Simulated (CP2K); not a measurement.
# UBLYP-D3(BJ)/DZVP-MOLOPT-SR-GTH (core potential) run of C2H6Ga (SMILES C[Ga]C), part 2 of 2

CP2K 2026.2.

## (3) The singlet cation, same level

The input, run.inp:

```
&FORCE_EVAL
  METHOD QUICKSTEP
  &DFT
    BASIS_SET_FILE_NAME BASIS_MOLOPT
    POTENTIAL_FILE_NAME GTH_POTENTIALS
    CHARGE 1
    # Quickstep
    &QS
      METHOD GPW
      EPS_DEFAULT 1.0E-10
    &END
    # real-space grids
    &MGRID
      CUTOFF 400
      REL_CUTOFF 50
      NGRIDS 4
    &END
    &POISSON
      PERIODIC NONE
      POISSON_SOLVER MULTIPOLE
    &END
    &SCF
      SCF_GUESS ATOMIC
      EPS_SCF 1.0E-06
      MAX_SCF 40
      &OT
        MINIMIZER DIIS
        PRECONDITIONER FULL_ALL
      &END
      &OUTER_SCF
        EPS_SCF 1.0E-06
        MAX_SCF 10
      &END
    &END
    &XC
      &XC_FUNCTIONAL BLYP
      &END
      &VDW_POTENTIAL
        POTENTIAL_TYPE PAIR_POTENTIAL
        &PAIR_POTENTIAL
          TYPE DFTD3(BJ)
          PARAMETER_FILE_NAME dftd3.dat
          REFERENCE_FUNCTIONAL BLYP
          R_CUTOFF 15
        &END
      &END
    &END
    &PRINT
      &MOMENTS
        PERIODIC F
        REFERENCE COM
        MAX_MOMENT 1
      &END
      &MO_CUBES
        NLUMO 3
        NHOMO -1
        WRITE_CUBE F
      &END
      &HIRSHFELD OFF
      &END
    &END
  &END
  &SUBSYS
    # box in angstrom
    &CELL
      ABC 11.2 11 9
      PERIODIC NONE
    &END
    &COORD
      C     -1.246620     1.163020     0.175280
      Ga     0.456630     0.385560     0.873010
      C      1.273950    -1.139610    -0.126050
      H     -2.014290     0.382510     0.177460
      H     -1.092470     1.479700    -0.861100
      H     -1.602690     2.011340     0.758180
      H      2.201980    -1.496820     0.318200
      H      1.469380    -0.822030    -1.155250
      H      0.554120    -1.963680    -0.159730
    &END
    &TOPOLOGY
      &CENTER_COORDINATES
      &END
    &END
    &KIND C
      BASIS_SET DZVP-MOLOPT-SR-GTH-q4
      POTENTIAL GTH-BLYP-q4
    &END
    &KIND Ga
      BASIS_SET DZVP-MOLOPT-SR-GTH-q13
      POTENTIAL GTH-BLYP-q13
    &END
    &KIND H
      BASIS_SET DZVP-MOLOPT-SR-GTH-q1
      POTENTIAL GTH-BLYP-q1
    &END
  &END
&END

&GLOBAL
  PROJECT run
  RUN_TYPE ENERGY
  PRINT_LEVEL MEDIUM
&END
```

Started as:

```sh
$ OMP_NUM_THREADS=1 cp2k.psmp run.inp > run.out
```

The program printed:

```text
CP2K| version string:                                       CP2K version 2026.2
 CP2K| Input file name                                                   run.inp

 GLOBAL| Basis set file name                                        BASIS_MOLOPT
 GLOBAL| Potential file name                                      GTH_POTENTIALS
 GLOBAL| Coordinate file name                                      __STD_INPUT__
 GLOBAL| Method name                                                        CP2K
 GLOBAL| Project name                                                        run
 GLOBAL| Run type                                                         ENERGY
 GLOBAL| FFT library                                                       FFTW3
 GLOBAL| Diagonalization library                                       ScaLAPACK
 GLOBAL| Global print level                                               MEDIUM
 GLOBAL| Total number of message passing processes                             1
 GLOBAL| Number of threads for this process                                    1
 GLOBAL| CPU model name                                                  UNKNOWN

 CELL| Volume [angstrom^3]:                                          1108.800000
 CELL| Vector a [angstrom]:      11.200     0.000     0.000   |a| =    11.200000
 CELL| Vector b [angstrom]:       0.000    11.000     0.000   |b| =    11.000000
 CELL| Vector c [angstrom]:       0.000     0.000     9.000   |c| =     9.000000
 CELL| Angle (b,c), alpha [degree]:                                    90.000000
 CELL| Angle (a,c), beta  [degree]:                                    90.000000
 CELL| Angle (a,b), gamma [degree]:                                    90.000000
 CELL| Numerically orthorhombic:                                             YES
 CELL| Periodicity                                                          NONE

 GENERATE|  Preliminary Number of Bonds generated:                             0
 GENERATE|  Achieved consistency in connectivity generation.

 PW_GRID| Information for grid number                                          1
 PW_GRID| Cutoff [a.u.]                                                     25.4
 PW_GRID| spherical cutoff:                                                   NO
 PW_GRID|   Bounds   1              0      49                Points:          50
 PW_GRID|   Bounds   2              0      49                Points:          50
 PW_GRID|   Bounds   3              0      49                Points:          50
 PW_GRID| Volume element (a.u.^3)  0.5986E-01     Volume (a.u.^3)      7482.5534
 PW_GRID| Grid span                                                    HALFSPACE

 DFT| Spin restricted Kohn-Sham (RKS) calculation                            RKS
 DFT| Multiplicity                                                             1
 DFT| Number of spin states                                                    1
 DFT| Charge                                                                   1
 DFT| Self-interaction correction (SIC)                                       NO
 DFT| Cutoffs: density                                              1.000000E-10
 DFT|          gradient                                             1.000000E-10
 DFT|          tau                                                  1.000000E-10
 DFT|          cutoff_smoothing_range                               0.000000E+00
 DFT| XC density smoothing                                                  NONE
 DFT| XC derivatives                                                          PW

 FUNCTIONAL| BECKE88:
 FUNCTIONAL| LYP:

 vdW POTENTIAL|                                                   Pair Potential
 vdW POTENTIAL|          DFT-D3 (Version 3.1)
 vdW POTENTIAL|          Potential Form: S. Grimme et al, JCP 132: 154104 (2010)
 vdW POTENTIAL|          BJ Damping: S. Grimme et al, JCC 32: 1456 (2011)
 vdW POTENTIAL|          Cutoff Radius [Bohr]:                             28.35
 vdW POTENTIAL|          s6 Scaling Factor:                               1.0000
 vdW POTENTIAL|          a1 Damping Factor:                               0.4298
 vdW POTENTIAL|          s8 Scaling Factor:                               2.6996
 vdW POTENTIAL|          a2 Damping Factor:                               4.2359
 vdW POTENTIAL|          Cutoff for CN calculation:                   0.1000E-05

 QS| Method:                                                                 GPW
 QS| Density plane wave grid type                        NON-SPHERICAL FULLSPACE
 QS| Number of grid levels:                                                    4
 QS| Density cutoff [a.u.]:                                                200.0
 QS| Multi grid cutoff [a.u.]: 1) grid level                               200.0
 QS|                           2) grid level                                66.7
 QS|                           3) grid level                                22.2
 QS|                           4) grid level                                 7.4
 QS| Grid level progression factor:                                          3.0
 QS| Relative density cutoff [a.u.]:                                        25.0
 QS| Interaction thresholds: eps_pgf_orb:                                1.0E-05
 QS|                         eps_filter_matrix:                          0.0E+00
 QS|                         eps_core_charge:                            1.0E-12
 QS|                         eps_rho_gspace:                             1.0E-10
 QS|                         eps_rho_rspace:                             1.0E-10
 QS|                         eps_gvg_rspace:                             1.0E-05
[... 153 lines left out ...]
  Step     Update method      Time    Convergence         Total energy    Change
[... 1 line left out ...]
  Decoupling Energy:                                               0.0945757002
[... 1 line left out ...]
  Decoupling Energy:                                               0.0819249951
[... 1 line left out ...]
  Decoupling Energy:                                               0.0874222397
[... 1 line left out ...]
  Decoupling Energy:                                               0.0816764558
[... 1 line left out ...]
  Decoupling Energy:                                               0.0810554712
[... 1 line left out ...]
  Decoupling Energy:                                               0.0812526306
[... 1 line left out ...]
  Decoupling Energy:                                               0.0810694559
[... 1 line left out ...]
  Decoupling Energy:                                               0.0808035631
[... 1 line left out ...]
  Decoupling Energy:                                               0.0811058225
[... 1 line left out ...]
  Decoupling Energy:                                               0.0810013146
[... 1 line left out ...]
  Decoupling Energy:                                               0.0809862655
[... 1 line left out ...]
  Decoupling Energy:                                               0.0803892947
[... 1 line left out ...]
  Decoupling Energy:                                               0.0806839767
[... 1 line left out ...]
  Decoupling Energy:                                               0.0805760520
[... 1 line left out ...]
  Decoupling Energy:                                               0.0803965399
[... 1 line left out ...]
  Decoupling Energy:                                               0.0804469815
[... 1 line left out ...]
  Decoupling Energy:                                               0.0804485633
[... 1 line left out ...]
  Decoupling Energy:                                               0.0803953051
[... 1 line left out ...]
  Decoupling Energy:                                               0.0804170135
[... 1 line left out ...]
  Decoupling Energy:                                               0.0804061021
[... 1 line left out ...]
  Decoupling Energy:                                               0.0804089236
[... 1 line left out ...]
  Decoupling Energy:                                               0.0804069943
[... 1 line left out ...]
  Decoupling Energy:                                               0.0804082980
    23 OT DIIS     0.15E+00    1.7     0.00007700       -88.9804925382 -2.55E-06
  Decoupling Energy:                                               0.0804067448
    24 OT DIIS     0.15E+00    1.8     0.00004658       -88.9804932911 -7.53E-07
  Decoupling Energy:                                               0.0804076169
    25 OT DIIS     0.15E+00    1.7     0.00002652       -88.9804936243 -3.33E-07
  Decoupling Energy:                                               0.0804072040
    26 OT DIIS     0.15E+00    1.7     0.00001859       -88.9804937036 -7.93E-08
  Decoupling Energy:                                               0.0804073235
    27 OT DIIS     0.15E+00    1.8     0.00001285       -88.9804937535 -5.00E-08
  Decoupling Energy:                                               0.0804072442
    28 OT DIIS     0.15E+00    1.7     0.00000850       -88.9804937779 -2.44E-08
  Decoupling Energy:                                               0.0804072874
    29 OT DIIS     0.15E+00    1.6     0.00000582       -88.9804937887 -1.08E-08
  Decoupling Energy:                                               0.0804072445
    30 OT DIIS     0.15E+00    1.7     0.00000410       -88.9804937936 -4.90E-09
  Decoupling Energy:                                               0.0804071887
    31 OT DIIS     0.15E+00    1.8     0.00000298       -88.9804937962 -2.66E-09
  Decoupling Energy:                                               0.0804072411
    32 OT DIIS     0.15E+00    1.7     0.00000207       -88.9804937971 -8.97E-10
  Decoupling Energy:                                               0.0804072027
    33 OT DIIS     0.15E+00    1.7     0.00000141       -88.9804937978 -6.53E-10
  Decoupling Energy:                                               0.0804072024
    34 OT DIIS     0.15E+00    1.8     0.00000104       -88.9804937981 -2.92E-10
  Decoupling Energy:                                               0.0804072054
    35 OT DIIS     0.15E+00    1.7     0.00000066       -88.9804937982 -1.66E-10

  *** SCF run converged in    35 steps ***

  Electronic density on regular grids:        -26.0000000000        0.0000000000
  Core density on regular grids:               26.9999999979       -0.0000000021
  Total charge density on r-space grids:        0.9999999979
  Total charge density g-space grids:           0.9999999979

  Overlap energy of the core charge distribution:               0.00000170678821
  Self energy of the core charge distribution:               -132.45873984784495
  Core Hamiltonian energy:                                     40.41150646331514
  Hartree energy:                                              18.49923811818547
  Exchange-correlation energy:                                -15.42114826519726
  Dispersion energy:                                           -0.01135197349543

  Total energy:                                               -88.98049379824884

  outer SCF iter =    1 RMS gradient =   0.66E-06 energy =        -88.9804937982
  outer SCF loop converged in   1 iterations or   35 steps

 !-----------------------------------------------------------------------------!
                     Mulliken Population Analysis

 #  Atom  Element  Kind  Atomic population                           Net charge
       1     C        1          4.209082                             -0.209082
       2     Ga       2         12.148223                              0.851777
       3     C        1          4.207078                             -0.207078
[... 5 lines of this table left out ...]
       9     H        3          0.905233                              0.094767
 # Total charge                             26.000000                  1.000000

 !-----------------------------------------------------------------------------!

 ELECTRIC/MAGNETIC MOMENTS
  Reference Point [Bohr]             11.00500095     10.85504216      9.91669206
  Charges
    Electronic=    -26.00000000    Core=    27.00000000    Total=     1.00000000
  Dipoles are based on the traditional operator.
  Dipole moment [Debye]
    X=  0.3184479E-01 Y=  0.2720993E-01 Z=  0.6497805E-01  Total=      0.0773086

  Eigenvalues of the occupied subspace spin            1
 ---------------------------------------------
      -0.95484220     -0.95300062     -0.95243419     -0.93882648
      -0.91654034     -0.82304589     -0.80667050     -0.58743509
      -0.55798165     -0.55570959     -0.54855129     -0.54769121
      -0.45634112
 Fermi Energy [eV] :  -12.417674

  Using OT eigensolver for additional unoccupied orbitals spin            1
  Lowest Eigenvalues of the unoccupied subspace spin            1
 -----------------------------------------------------
 OT| Eigensolver reached convergence in 177 iterations
      -0.35906305     -0.27947398     -0.14388599

 HOMO - LUMO gap [eV] :    2.647071

 ENERGY| Total FORCE_EVAL ( QS ) energy [hartree]            -88.980493798248844

 MEMORY| Estimated peak process memory [MiB]                                 898

 -------------------------------------------------------------------------------
 ----                             MULTIGRID INFO                            ----
 -------------------------------------------------------------------------------
 count for grid        1:          15683          cutoff [a.u.]          200.00
 count for grid        2:           6438          cutoff [a.u.]           66.67
 count for grid        3:           5035          cutoff [a.u.]           22.22
 count for grid        4:           1045          cutoff [a.u.]            7.41
 total gridlevel count  :          28201

 -------------------------------------------------------------------------------
 -                                                                             -
 -                                T I M I N G                                  -
 -                                                                             -
 -------------------------------------------------------------------------------
 SUBROUTINE                       CALLS  ASD         SELF TIME        TOTAL TIME
                                MAXIMUM       AVERAGE  MAXIMUM  AVERAGE  MAXIMUM
 CP2K                                 1  1.0    0.109    0.109   62.634   62.634
 qs_energies                          1  2.0    0.000    0.000   61.928   61.928
 scf_env_do_scf                       1  3.0    0.000    0.000   60.502   60.502
 scf_env_do_scf_inner_loop           35  4.0    0.004    0.004   58.952   58.952
 qs_ks_update_qs_env                 36  5.0    0.000    0.000   49.547   49.547
 rebuild_ks_matrix                   35  6.0    0.000    0.000   49.544   49.544
 qs_ks_build_kohn_sham_matrix        35  7.0    0.006    0.006   49.544   49.544
 fft_wrap_pw1pw2                    601 10.3    0.014    0.014   43.712   43.712
 fft_wrap_pw1pw2_200                388 11.8    3.742    3.742   42.638   42.638
 qs_vxc_create                       35  8.0    0.001    0.001   35.622   35.622
 xc_vxc_pw_create                    35  9.0    0.572    0.572   35.621   35.621
 xc_pw_derive                       210 11.0    0.003    0.003   25.967   25.967
 fft3d_s                            602 12.3   21.350   21.350   21.359   21.359
 xc_pw_divergence                    35 10.0    0.001    0.001   19.747   19.747
 xc_rho_set_and_dset_create          35 10.0    1.507    1.507   15.068   15.068
 -------------------------------------------------------------------------------

 -------------------------------------------------------------------------------
```

It took 63 s on 1 thread of Arm Neoverse V1, shared host; peak memory 0.91 GiB.

## (4) Summary of results

The summary covers parts 1 to 2.

Level: UBLYP-D3(BJ)/DZVP-MOLOPT-SR-GTH (core potential).

| quantity | value |
| --- | --- |
| doublet C2H6Ga: total energy | -89.22683 Eh |
| doublet C2H6Ga: dipole moment | 0.62 D |
| doublet C2H6Ga: HOMO energy (highest over α and β) | -3.57 eV |
| doublet C2H6Ga: LUMO energy (lowest over α and β) | -2.66 eV |
| doublet C2H6Ga: dispersion energy | -29.80 kJ/mol |
| doublet C2H6Ga: ⟨S²⟩ | 0.752 |
| singlet cation: total energy | -88.98049 Eh |
| singlet cation: HOMO energy | -12.42 eV |
| singlet cation: LUMO energy | -9.77 eV |
| singlet cation: HOMO–LUMO gap | 2.65 eV |
| singlet cation: dispersion energy | -29.80 kJ/mol |
| vertical ionisation energy (to the singlet cation) | 6.703 eV |

What this shows: The vertical ionisation energy comes to 6.70 eV (647 kJ/mol). Only the singlet of the ionised species was computed; a triplet could lie lower.
